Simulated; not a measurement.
**ScGe: a trial structure relaxed**

Where does ScGe go from the start given, nickel arsenide type (P6_3/mmc, No. 194)?

Method: DFT PBE, scalar-relativistic, plane waves, PAW.

**1. The starting structure**

It takes space group P6_3/mmc (No. 194, hexagonal). Conventional cell: a = 3.902 Å, b = 3.902 Å, c = 5.574 Å, α = 90.00°, β = 90.00°, γ = 120.00°. Sc (site symmetry -3m) is surrounded by 6 Ge at 2.65 Å and 2 Sc at 2.79 Å. Ge (site symmetry -6m2) has 6 Sc at 2.65 Å as nearest neighbours.

Coordinates:

```
CELL_PARAMETERS angstrom
3.90168 0.00000 0.00000
-1.95084 3.37896 0.00000
0.00000 0.00000 5.57383
ATOMIC_POSITIONS crystal
Sc 0.00000 0.00000 0.00000
Sc 0.00000 0.00000 0.50000
Ge 0.33333 0.66667 0.25000
Ge 0.66667 0.33333 0.75000
```

**2. Quick check of gap, pressure and forces**

The input, input.yaml:

```yaml
crystal:
  lattice:
    - [3.9016824728, 0.0, 0.0]
    - [-1.9508412364, 3.378956139, 0.0]
    - [0.0, 0.0, 5.5738325715]
  atoms:
    - { symbol: Sc, position: [0.0, 0.0, 0.0] }
    - { symbol: Sc, position: [0.0, 0.0, 0.5] }
    - { symbol: Ge, position: [0.3333333333, 0.6666666667, 0.25] }
    - { symbol: Ge, position: [0.6666666667, 0.3333333333, 0.75] }
basis:
  ecutwfc: 420
kpoints:
  mp_grid: { grid: [6, 6, 4] }
hamiltonian:
  xc: pbe
scf:
  occupations: { method: gaussian, width: 0.1 }
  lower_state_search: "off"
output:
  forces: true
  stress: true
  eigenvalues: true
```

On the command line:

```bash
> dft run input.yaml --threads 1 --pin off --max-ram 2560MiB --backend cpu --events-out ev --progress --plain --runs-dir out
```

Log, shortened:

```text
Warning: RAYON_NUM_THREADS=1 ignored (pool sized by the plan → 1); use --threads N
[...]
Pseudopotentials: kind: paw
Pseudopotential: Sc, paw, valence charge 11, recommended cutoff 420 eV (normal), Sc.paw
Pseudopotential: Ge, paw, valence charge 14, recommended cutoff 420 eV (normal), Ge.paw
Functional definition: PBE
[...]
Crystal: 4 atoms, lattice volume = 73.483 Å³
Basis set: ecut = 420 eV, 1459 PW (Γ), exchange–correlation on 54×54×80 points (8 copies of the dense FFT grid, shifted against one another)
Bands: 30, of which v1, the nominal top of the filled ones, is band 25 counted from 1 (24 counted from 0)
Symmetry: 24 space group operations
Space group: P63/mmc (ITA 194), of the structure as read, at distance tolerance 4.2e-5 Å
k-points: 21 of 144
[...]
SCF iter   1: F=—  HF=-12861.652202 eV  |F-HF|=—  |Δ(HF+E_count)|=         —  Δρ=2.80e-3  dr2=7.15e-3  ethr=1.77e-3  ⟨swp⟩=4.9  Hψ=2562  notcnv=0
[...]
SCF iter   7: F=-12861.650838 eV  HF=-12861.650838 eV  |F-HF|=2.36e-10  |Δ(HF+E_count)|=   5.07e-8  Δρ=3.08e-6  dr2=9.63e-9  ethr=2.00e-10  ⟨swp⟩=4.7  Hψ=1988  notcnv=0
[...]
SCF converged after 7 iterations
Free energy (F): -12861.650838 eV
[...]
E sigma→0 (E₀):  -12861.628070 eV
Entropy (-TS):   -0.045536 eV (-11.384 meV/atom)
Fermi energy:    11.474319 eV
[...]
--- Forces (eV/Å), atoms counted from 1 ---
  atom   1  Sc     0.00000000     0.00000000    -0.00000000
  atom   2  Sc     0.00000000    -0.00000000     0.00000000
  atom   3  Ge     0.00000000     0.00000000     0.00000000
  atom   4  Ge     0.00000000    -0.00000000     0.00000000
[...]
--- Stress (GPa, compression-positive) ---
       16.437586       0.000000      -0.000000
        0.000000      16.437586      -0.000000
       -0.000000      -0.000000      30.597001
  P = ⅓ Tr σ = 21.1574 GPa (211.574 kbar)
--- Band table (eV; the first three rows and the last of 21) ---
[...]
```

Wall time 1.3 s (1 thread of Intel Xeon 6975P-C (Granite Rapids), shared host); peak memory 0.41 GiB.

From the probe: pressure 21.2 GPa, largest force 0.00 eV/Å, gap on this mesh none (metal). Stress or forces are large, so a loose relaxation on a coarse mesh comes first.

**3. Coarse relaxation**

input.yaml, as its differences from that of step 2:

```diff
@@ -23 +23,6 @@
   eigenvalues: true
+relax:
+  adjacent_minimum: "off"
+  f_tol: 0.04
+  max_steps: 70
+  cell: { stress_tol: 0.4 }
```

On the command line:

```bash
> dft run input.yaml --threads 1 --pin off --max-ram 2560MiB --backend cpu --events-out ev --progress --plain --runs-dir out
```

Log:

```text
Warning: RAYON_NUM_THREADS=1 ignored (pool sized by the plan → 1); use --threads N
Engine: dft, x86_64-unknown-linux-gnu
[... 4 set-up lines as earlier in the session ...]
  parameter kappa = 0.804
  parameter beta = 0.06672455060314922
  exchange = pbe_x(kappa = kappa, mu = beta*pi^2/3)
  correlation = pbe_c(beta = beta)
Crystal: 4 atoms, lattice volume = 73.483 Å³
Basis set: ecut = 420 eV, 1459 PW (Γ), exchange–correlation on 54×54×80 points (8 copies of the dense FFT grid, shifted against one another)
Bands: 30, of which v1, the nominal top of the filled ones, is band 25 counted from 1 (24 counted from 0)
[... 2 set-up lines as earlier in the session ...]
k-points: 21 of 144
Non-local potential: Sc, projectors of the file, l = 0: 3, l = 1: 2, l = 2: 3, l = 3: 1
Non-local potential: Ge, projectors of the file, l = 0: 2, l = 1: 2, l = 2: 3, l = 3: 1
PAW form: soft (Blöchl's): semilocal exchange-correlation on the pseudo side does not see the compensation charge
PAW one-centre angular grid: Sc, 590 points (default); XC on 64 Gauss nodes
PAW one-centre angular grid: Ge, 590 points (default); XC on 64 Gauss nodes
Initial density: superposition of atomic densities (neutral atoms: chi_scale 0, normalization atom), corrected by the library's trained network
Initial wavefunctions: pseudopotential atomic-orbital guess
Functional: x = pbe(κ = 0.804, μ = 0.2195149727645171), c = pbe(β = 0.06672455060314922)
SCF iter   1: F=—  HF=-12861.652202 eV  |F-HF|=—  |Δ(HF+E_count)|=         —  Δρ=2.80e-3  dr2=7.15e-3  ethr=1.77e-3  ⟨swp⟩=4.9  Hψ=2562  notcnv=0
preconditioner: auto → Kerker (q_TF=auto, 2.559 Å⁻¹)  [metal: Δε(μ)=0.010 eV  Ē_g=20.223 eV  σ=0.100 eV  W_gap=0.05  n_scr=22 (ndim 8)  ℏωp=29.4 eV  f_vac=0.000  D(μ)=9.14/eV (n_scr^D=122)]
SCF iter   2: F=—  HF=-12861.651228 eV  |F-HF|=—  |Δ(HF+E_count)|=   9.74e-4  Δρ=1.64e-3  dr2=2.65e-3  ethr=1.43e-5  ⟨swp⟩=1.1  Hψ=814  notcnv=0
SCF iter   3: F=—  HF=-12861.650870 eV  |F-HF|=—  |Δ(HF+E_count)|=   3.58e-4  Δρ=3.05e-4  dr2=8.05e-5  ethr=5.30e-6  ⟨swp⟩=2.0  Hψ=761  notcnv=0
SCF iter   4: F=—  HF=-12861.650842 eV  |F-HF|=—  |Δ(HF+E_count)|=   2.81e-5  Δρ=1.13e-4  dr2=8.41e-6  ethr=1.61e-7  ⟨swp⟩=2.0  Hψ=969  notcnv=0
SCF iter   5: F=—  HF=-12861.650837 eV  |F-HF|=—  |Δ(HF+E_count)|=   4.61e-6  Δρ=5.07e-5  dr2=1.90e-6  ethr=1.68e-8  ⟨swp⟩=2.0  Hψ=982  notcnv=0
SCF iter   6: F=—  HF=-12861.650838 eV  |F-HF|=—  |Δ(HF+E_count)|=   5.48e-7  Δρ=1.27e-5  dr2=1.62e-7  ethr=3.80e-9  ⟨swp⟩=2.0  Hψ=957  notcnv=0
SCF iter   7: F=-12861.650838 eV  HF=-12861.650838 eV  |F-HF|=2.22e-10  |Δ(HF+E_count)|=   5.06e-8  Δρ=3.08e-6  dr2=9.65e-9  ethr=2.00e-10  ⟨swp⟩=4.7  Hψ=1988  notcnv=0
SCF 1 converged in 7 iterations: F = -12861.650838 eV  dr2 = 9.65e-9
relax step   1: F+E_penalty+E_count = -12861.65083790 eV  Δ(F+E_penalty+E_count) = +0.000e0 eV  max|allowed force component| = 2.544e-17 eV/Å  Δτ_max = 0.0000 Å  P = +21.157 GPa  Ω = 73.483 Å³  (7 SCF iters, dr2 threshold 1.00e-7 eV, accepted)
Crystal: 4 atoms, lattice volume = 80.561 Å³
Basis set: ecut = 420 eV, 1567 PW (Γ), exchange–correlation on 54×54×80 points (8 copies of the dense FFT grid, shifted against one another)
Initial density: handed on by an earlier stage of this run
Initial wavefunctions: those handed on with the density
iter 1 solved again at ethr=2.54e-4 eV; its pass at ethr=3.10e-3 eV (dr2=1.27e-1 eV) is discarded
SCF iter   1: F=—  HF=-12862.486555 eV  |F-HF|=—  |Δ(HF+E_count)|=         —  Δρ=8.64e-3  dr2=1.27e-1  ethr=2.54e-4  ⟨swp⟩=1.0  Hψ=3475  notcnv=0
preconditioner: auto → Kerker (q_TF=auto, 2.520 Å⁻¹)  [metal: Δε(μ)=0.028 eV  Ē_g=20.297 eV  σ=0.100 eV  W_gap=0.16  n_scr=22 (ndim 8)  ℏωp=28.1 eV  f_vac=0.000  D(μ)=10.15/eV (n_scr^D=134)]
SCF iter   2: F=—  HF=-12862.465146 eV  |F-HF|=—  |Δ(HF+E_count)|=   2.14e-2  Δρ=4.18e-3  dr2=3.24e-2  ethr=2.54e-4  ⟨swp⟩=2.0  Hψ=803  notcnv=0
SCF iter   3: F=—  HF=-12862.457819 eV  |F-HF|=—  |Δ(HF+E_count)|=   7.33e-3  Δρ=1.12e-3  dr2=1.09e-3  ethr=6.48e-5  ⟨swp⟩=2.0  Hψ=774  notcnv=0
SCF iter   4: F=—  HF=-12862.457622 eV  |F-HF|=—  |Δ(HF+E_count)|=   1.97e-4  Δρ=5.18e-4  dr2=2.64e-4  ethr=2.18e-6  ⟨swp⟩=2.0  Hψ=991  notcnv=0
SCF iter   5: F=—  HF=-12862.457561 eV  |F-HF|=—  |Δ(HF+E_count)|=   6.12e-5  Δρ=2.20e-4  dr2=6.25e-5  ethr=5.28e-7  ⟨swp⟩=2.0  Hψ=877  notcnv=0
SCF iter   6: F=—  HF=-12862.457571 eV  |F-HF|=—  |Δ(HF+E_count)|=   9.44e-6  Δρ=4.57e-5  dr2=2.78e-6  ethr=1.25e-7  ⟨swp⟩=2.0  Hψ=759  notcnv=0
SCF iter   7: F=-12862.457571 eV  HF=-12862.457571 eV  |F-HF|=4.86e-9  |Δ(HF+E_count)|=   5.56e-7  Δρ=9.32e-6  dr2=8.41e-8  ethr=8.00e-10  ⟨swp⟩=5.5  Hψ=2341  notcnv=0
SCF 2 converged in 7 iterations: F = -12862.457571 eV  dr2 = 8.41e-8
relax step   2: F+E_penalty+E_count = -12862.45757117 eV  Δ(F+E_penalty+E_count) = -8.067e-1 eV  max|allowed force component| = 2.197e-16 eV/Å  Δτ_max = 0.0000 Å  P = +10.483 GPa  Ω = 80.561 Å³  energy of the carried Pulay correction = -1.435e-3 eV  (7 SCF iters, dr2 threshold 4.00e-7 eV, accepted)
Crystal: 4 atoms, lattice volume = 84.782 Å³
Basis set: ecut = 420 eV, 1677 PW (Γ), exchange–correlation on 54×54×80 points (8 copies of the dense FFT grid, shifted against one another)
iter 1 solved again at ethr=9.20e-5 eV; its pass at ethr=3.10e-3 eV (dr2=4.60e-2 eV) is discarded
SCF iter   1: F=—  HF=-12862.881064 eV  |F-HF|=—  |Δ(HF+E_count)|=         —  Δρ=5.53e-3  dr2=4.58e-2  ethr=9.20e-5  ⟨swp⟩=1.0  Hψ=3253  notcnv=0
preconditioner: auto → Kerker (q_TF=auto, 2.498 Å⁻¹)  [metal: Δε(μ)=0.036 eV  Ē_g=16.977 eV  σ=0.100 eV  W_gap=0.20  n_scr=22 (ndim 8)  ℏωp=23.5 eV  f_vac=0.000  D(μ)=9.15/eV (n_scr^D=122)]
SCF iter   2: F=—  HF=-12862.873113 eV  |F-HF|=—  |Δ(HF+E_count)|=   7.95e-3  Δρ=2.88e-3  dr2=1.23e-2  ethr=9.16e-5  ⟨swp⟩=2.0  Hψ=749  notcnv=0
SCF iter   3: F=—  HF=-12862.870291 eV  |F-HF|=—  |Δ(HF+E_count)|=   2.82e-3  Δρ=6.97e-4  dr2=4.30e-4  ethr=2.45e-5  ⟨swp⟩=2.0  Hψ=761  notcnv=0
SCF iter   4: F=—  HF=-12862.870205 eV  |F-HF|=—  |Δ(HF+E_count)|=   8.55e-5  Δρ=3.14e-4  dr2=1.02e-4  ethr=8.60e-7  ⟨swp⟩=2.0  Hψ=986  notcnv=0
SCF iter   5: F=—  HF=-12862.870239 eV  |F-HF|=—  |Δ(HF+E_count)|=   3.37e-5  Δρ=1.28e-4  dr2=2.19e-5  ethr=2.04e-7  ⟨swp⟩=2.0  Hψ=928  notcnv=0
SCF iter   6: F=—  HF=-12862.870242 eV  |F-HF|=—  |Δ(HF+E_count)|=   2.55e-6  Δρ=2.89e-5  dr2=1.17e-6  ethr=4.37e-8  ⟨swp⟩=2.0  Hψ=768  notcnv=0
SCF iter   7: F=-12862.870242 eV  HF=-12862.870242 eV  |F-HF|=7.24e-9  |Δ(HF+E_count)|=   2.57e-7  Δρ=7.09e-6  dr2=4.66e-8  ethr=8.00e-10  ⟨swp⟩=5.2  Hψ=2339  notcnv=0
SCF 3 converged in 7 iterations: F = -12862.870242 eV  dr2 = 4.66e-8
relax step   3: F+E_penalty+E_count = -12862.87024183 eV  Δ(F+E_penalty+E_count) = -4.127e-1 eV  max|allowed force component| = 3.701e-17 eV/Å  Δτ_max = 0.0000 Å  P = +5.260 GPa  Ω = 84.782 Å³  energy of the carried Pulay correction = -2.244e-3 eV  (7 SCF iters, dr2 threshold 4.00e-7 eV, accepted)
[... from here on, the SCF cycles and remarks between the steps are left out ...]
relax step   4: F+E_penalty+E_count = -12863.16201107 eV  Δ(F+E_penalty+E_count) = -2.918e-1 eV  max|allowed force component| = 1.342e-16 eV/Å  Δτ_max = 0.0000 Å  P = +1.907 GPa  Ω = 87.331 Å³  energy of the carried Pulay correction = -2.726e-3 eV  (7 SCF iters, dr2 threshold 4.00e-7 eV, accepted)
relax step   5: F+E_penalty+E_count = -12863.38247604 eV  Δ(F+E_penalty+E_count) = -2.205e-1 eV  max|allowed force component| = 1.029e-16 eV/Å  Δτ_max = 0.0000 Å  P = -0.031 GPa  Ω = 87.928 Å³  energy of the carried Pulay correction = -2.861e-3 eV  (6 SCF iters, dr2 threshold 4.00e-7 eV, accepted)
relax step   6: F+E_penalty+E_count = -12863.53773135 eV  Δ(F+E_penalty+E_count) = -1.553e-1 eV  max|allowed force component| = 3.123e-17 eV/Å  Δτ_max = 0.0000 Å  P = -0.889 GPa  Ω = 86.707 Å³  energy of the carried Pulay correction = -2.680e-3 eV  (6 SCF iters, dr2 threshold 4.00e-7 eV, accepted)
relax step   7: F+E_penalty+E_count = -12863.55957406 eV  Δ(F+E_penalty+E_count) = -2.184e-2 eV  max|allowed force component| = 6.708e-17 eV/Å  Δτ_max = 0.0000 Å  P = -0.953 GPa  Ω = 83.906 Å³  energy of the carried Pulay correction = -2.212e-3 eV  (6 SCF iters, dr2 threshold 4.00e-7 eV, accepted)
relax step   8: F+E_penalty+E_count = -12863.57691277 eV  Δ(F+E_penalty+E_count) = -1.734e-2 eV  max|allowed force component| = 1.156e-17 eV/Å  Δτ_max = 0.0000 Å  P = -0.271 GPa  Ω = 84.494 Å³  energy of the carried Pulay correction = -2.304e-3 eV  (5 SCF iters, dr2 threshold 4.00e-7 eV, accepted)
relax step   9: F+E_penalty+E_count = -12863.72128526 eV  Δ(F+E_penalty+E_count) = -1.444e-1 eV  max|allowed force component| = 1.272e-17 eV/Å  Δτ_max = 0.0000 Å  P = +1.968 GPa  Ω = 84.494 Å³  stress off target by 5.56e0 GPa  SCF on the basis re-selected at this cell (its energy is not comparable with the rows above)  (8 SCF iters)
relax step  10: F+E_penalty+E_count = -12863.77770776 eV  Δ(F+E_penalty+E_count) = -5.642e-2 eV  max|allowed force component| = 1.041e-17 eV/Å  Δτ_max = 0.0000 Å  P = +1.335 GPa  Ω = 84.368 Å³  energy of the carried Pulay correction = +2.411e-5 eV  (6 SCF iters, dr2 threshold 4.00e-7 eV, accepted)
relax step  11: F+E_penalty+E_count = -12863.81781617 eV  Δ(F+E_penalty+E_count) = -4.011e-2 eV  max|allowed force component| = 7.401e-17 eV/Å  Δτ_max = 0.0000 Å  P = +0.147 GPa  Ω = 84.695 Å³  energy of the carried Pulay correction = -2.717e-5 eV  (6 SCF iters, dr2 threshold 4.00e-7 eV, accepted)
relax step  12: F+E_penalty+E_count = -12863.81892501 eV  Δ(F+E_penalty+E_count) = -1.109e-3 eV  max|allowed force component| = 7.401e-17 eV/Å  Δτ_max = 0.0000 Å  P = +0.260 GPa  Ω = 83.707 Å³  energy of the carried Pulay correction = +1.357e-4 eV  (6 SCF iters, dr2 threshold 4.00e-7 eV, accepted)
relax step  13: F+E_penalty+E_count = -12863.82208559 eV  Δ(F+E_penalty+E_count) = -3.161e-3 eV  max|allowed force component| = 4.395e-17 eV/Å  Δτ_max = 0.0000 Å  P = -0.088 GPa  Ω = 84.470 Å³  energy of the carried Pulay correction = +1.248e-5 eV  (6 SCF iters, dr2 threshold 4.00e-7 eV, accepted)
Basis set: ecut = 420 eV, 1603 PW (Γ), exchange–correlation on 48×48×108 points (8 copies of the dense FFT grid, shifted against one another)
iter 1 solved again at ethr=8.11e-8 eV; its pass at ethr=3.10e-3 eV (dr2=4.05e-5 eV) is discarded
SCF iter   1: F=—  HF=-12863.814609 eV  |F-HF|=—  |Δ(HF+E_count)|=         —  Δρ=1.35e-3  dr2=3.78e-5  ethr=8.11e-8  ⟨swp⟩=2.9  Hψ=3685  notcnv=0
preconditioner: auto → Kerker (q_TF=auto, 2.500 Å⁻¹)  [metal: Δε(μ)=0.031 eV  Ē_g=5.015 eV  σ=0.100 eV  W_gap=0.17  n_scr=24 (ndim 8)  ℏωp=15.1 eV  f_vac=0.000  D(μ)=3.30/eV (n_scr^D=36)]
SCF iter   2: F=—  HF=-12863.820494 eV  |F-HF|=—  |Δ(HF+E_count)|=   5.88e-3  Δρ=6.85e-4  dr2=9.22e-6  ethr=7.55e-8  ⟨swp⟩=2.0  Hψ=756  notcnv=0
SCF iter   3: F=—  HF=-12863.822495 eV  |F-HF|=—  |Δ(HF+E_count)|=   2.00e-3  Δρ=7.81e-5  dr2=2.59e-7  ethr=1.84e-8  ⟨swp⟩=2.0  Hψ=971  notcnv=0
SCF iter   4: F=—  HF=-12863.822523 eV  |F-HF|=—  |Δ(HF+E_count)|=   2.75e-5  Δρ=8.69e-6  dr2=5.19e-8  ethr=5.18e-10  ⟨swp⟩=2.0  Hψ=981  notcnv=0
SCF iter   5: F=—  HF=-12863.822523 eV  |F-HF|=—  |Δ(HF+E_count)|=   1.34e-7  Δρ=3.00e-6  dr2=1.33e-8  ethr=1.04e-10  ⟨swp⟩=2.0  Hψ=876  notcnv=0
SCF iter   6: F=-12863.822523 eV  HF=-12863.822523 eV  |F-HF|=1.20e-10  |Δ(HF+E_count)|=   2.52e-9  Δρ=7.30e-7  dr2=7.72e-10  ethr=5.12e-12  ⟨swp⟩=2.0  Hψ=2152  notcnv=0
SCF 14 converged in 6 iterations: F = -12863.822523 eV  dr2 = 7.72e-10
relax step  14: F+E_penalty+E_count = -12863.82252292 eV  Δ(F+E_penalty+E_count) = -4.373e-4 eV  max|allowed force component| = 4.626e-17 eV/Å  Δτ_max = 0.0000 Å  P = -0.069 GPa  Ω = 84.470 Å³  stress off target by 1.01e-1 GPa  SCF on the basis re-selected at this cell (its energy is not comparable with the rows above)  (6 SCF iters)
basis re-selected at this cell: Δ(F+E_penalty+E_count) = -4.373e-4 eV, ΔP = +0.019 GPa vs the last step (what re-selecting the basis moved, of the pressure what is left beyond the Pulay correction that the steps carried, after the strain that the cell walked since its last selection, with what the two solves' SCF thresholds leave and, on support functions, any second-order correction that the steps lacked; it is no measure of the basis error at this ecutwfc). The dense FFT grid was sized anew with the basis: this SCF ran on 24×24×54 points, the steps before it on 25×25×48, so part of this shift can come from that change (see relax.cell in the input reference). This SCF's stress stands 1.01e-1 GPa from its target on what of the cell is left free (relax.cell.stress_tol is 4.00e-1 GPa) and its largest allowed force component is 4.63e-17 eV/Å (relax.f_tol is 4.00e-2 eV/Å): within both
SCF converged after 6 iterations
Free energy (F): -12863.822523 eV
Harris-Foulkes:  -12863.822523 eV  (|F-HF|=1.20e-10)
Internal energy: -12863.806020 eV  (E = F + TS)
E sigma→0 (E₀):  -12863.814272 eV
Entropy (-TS):   -0.016503 eV (-4.126 meV/atom)
Fermi energy:    10.011492 eV
--- Per-component energies (eV) ---
  E_band       = -558.924034
  E_kinetic    = 745.642377
  E_local      = -6182.157911  (includes V_loc(G=0)·N_el)
  E_nonlocal   = 998.765507
  E_hartree    = 2560.680410
  E_xc         = -361.376350
  E_vxc        = -389.571247  (∫ρ·V_xc dr)
  E_paw        = -5947.761894  (= ΣΔE_a)
  E_vpaw       = -852.965118  (= ΣTr[D̂ρ^β])
  E_aug_tail   = 0.000675  (compensation charges beyond the density's cutoff)
  E_ewald      = -4677.598835
  E_smearing   = -0.016503  (= −TS)
  E_closure    = 0.000000  (closes the sum)
  Σ components = -12863.822523   (vs F -12863.822523, Δ=0.00e0)
--- Forces (eV/Å), atoms counted from 1 ---
  atom   1  Sc     0.00000000     0.00000000    -0.00000000
  atom   2  Sc     0.00000000    -0.00000000    -0.00000000
  atom   3  Ge    -0.00000000     0.00000000     0.00000000
  atom   4  Ge     0.00000000    -0.00000000    -0.00000000
  max |Σ_I F_I| component: 4.63e-18 eV/Å
--- Stress (GPa, compression-positive) ---
       -0.053197      -0.000000       0.000000
        0.000000      -0.053197       0.000000
        0.000000       0.000000      -0.100588
  P = ⅓ Tr σ = -0.0690 GPa (-0.690 kbar)
--- Band table (eV; the first three rows and the last of 21) ---
  k-point 0: bands = ["-39.4673", "-39.4641", "-18.0881", "-18.0733", "-18.0733", "-18.0697", "-18.0697", "-18.0254", "-13.7852", "-13.7852", "-13.7811", "-13.7811", "-13.7275", "-13.7275", "-13.7201", "-13.7201", "-13.6952", "-13.6925", "0.1617", "1.4448", "5.4699", "9.6559", "10.2559", "10.2559", "10.4239", "11.4510", "11.4510", "11.8646", "11.8646", "12.6073"]
  k-point 1: bands = ["-39.4669", "-39.4646", "-18.0790", "-18.0727", "-18.0727", "-18.0702", "-18.0702", "-18.0346", "-13.7846", "-13.7846", "-13.7818", "-13.7818", "-13.7264", "-13.7264", "-13.7212", "-13.7212", "-13.6948", "-13.6929", "0.3026", "1.1836", "5.9734", "8.6112", "10.3846", "10.3846", "11.0942", "11.2067", "11.2067", "11.9362", "11.9362", "12.3580"]
  k-point 2: bands = ["-39.4657", "-39.4657", "-18.0715", "-18.0715", "-18.0715", "-18.0715", "-18.0568", "-18.0568", "-13.7832", "-13.7832", "-13.7832", "-13.7832", "-13.7237", "-13.7237", "-13.7237", "-13.7237", "-13.6938", "-13.6938", "0.6898", "0.6898", "7.1696", "7.1696", "10.7425", "10.7425", "10.7425", "10.7425", "11.7900", "11.7900", "12.1319", "12.1319"]
  k-point 20: bands = ["-39.4515", "-39.4515", "-18.1656", "-18.1656", "-18.1604", "-18.1604", "-18.0344", "-18.0344", "-13.7747", "-13.7747", "-13.7734", "-13.7734", "-13.7263", "-13.7263", "-13.7241", "-13.7241", "-13.6817", "-13.6817", "2.9115", "2.9115", "7.3989", "7.3989", "7.8262", "7.8262", "8.6067", "8.6067", "11.0068", "11.0068", "13.1116", "13.1116"]
--- Relaxed structure (12 steps of the walk, 12 accepted, 2 SCFs on fresh bases) ---
  F+E_penalty+E_count = -12863.82252292 eV   max|allowed force component| = 4.626e-17 eV/Å   (the final SCF, on the basis selected at the relaxed cell)
  cell:  # Å, volume = 84.4703 Å³
    - [3.579491388460756, -9.272769062001122e-33, -2.0445152787915654e-17]
    - [-1.789745694230378, 3.0999304750346472, 1.0222576393957829e-17]
    - [-2.920736357509765e-17, 2.392039696654024e-33, 7.612564848333272]
  atoms:
    - { symbol: Sc, position: [-2.0673689266059588e-33, 2.3749074482077268e-36, 1.7636459829705732e-35] }
    - { symbol: Sc, position: [-1.5407439555097887e-33, -5.343541758467472e-35, 0.5] }
    - { symbol: Ge, position: [0.3333333333333333, 0.6666666666666667, 0.25] }
    - { symbol: Ge, position: [0.6666666666666667, 0.33333333333333326, 0.75] }
```

Wall time 21 s (1 thread of Intel Xeon 6975P-C (Granite Rapids), shared host); peak memory 0.43 GiB.

The steps of the relaxation:

```
step  energy from step 1 (eV/cell)  largest force component (eV/Å)  pressure (GPa)  volume (Å³)
   1                        0.0000                          0.0000           21.16        73.48
   2                       -0.8067                          0.0000           10.48        80.56
   3                       -1.2194                          0.0000            5.26        84.78
   4                       -1.5112                          0.0000            1.91        87.33
   5                       -1.7316                          0.0000           -0.03        87.93
   6                       -1.8869                          0.0000           -0.89        86.71
   7                       -1.9087                          0.0000           -0.95        83.91
   8                       -1.9261                          0.0000           -0.27        84.49
   9                       -2.0704                          0.0000            1.97        84.49
  10                       -2.1269                          0.0000            1.34        84.37
  11                       -2.1670                          0.0000            0.15        84.70
  12                       -2.1681                          0.0000            0.26        83.71
  13                       -2.1712                          0.0000           -0.09        84.47
  14                       -2.1717                          0.0000           -0.07        84.47
```

Step 1 is the start. Steps 9, 14 each repeat the geometry before them on a plane-wave basis chosen anew, so the energy can jump there without any move.

|  | before | after | change |
| --- | --- | --- | --- |
| a (Å) | 3.902 | 3.579 | -8.3 % |
| b (Å) | 3.902 | 3.579 | -8.3 % |
| c (Å) | 5.574 | 7.613 | +36.6 % |
| volume (Å³/atom) | 18.37 | 21.12 | +15.0 % |
| shortest distance (Å) | 2.649 | 2.809 | +6.1 % |
| space group (0.01 Å) | P6_3/mmc | P6_3/mmc | same |

Forces and stress were held to the start's 24 operations: a distortion of lower symmetry was not tested.

[end of part 1 of 2]
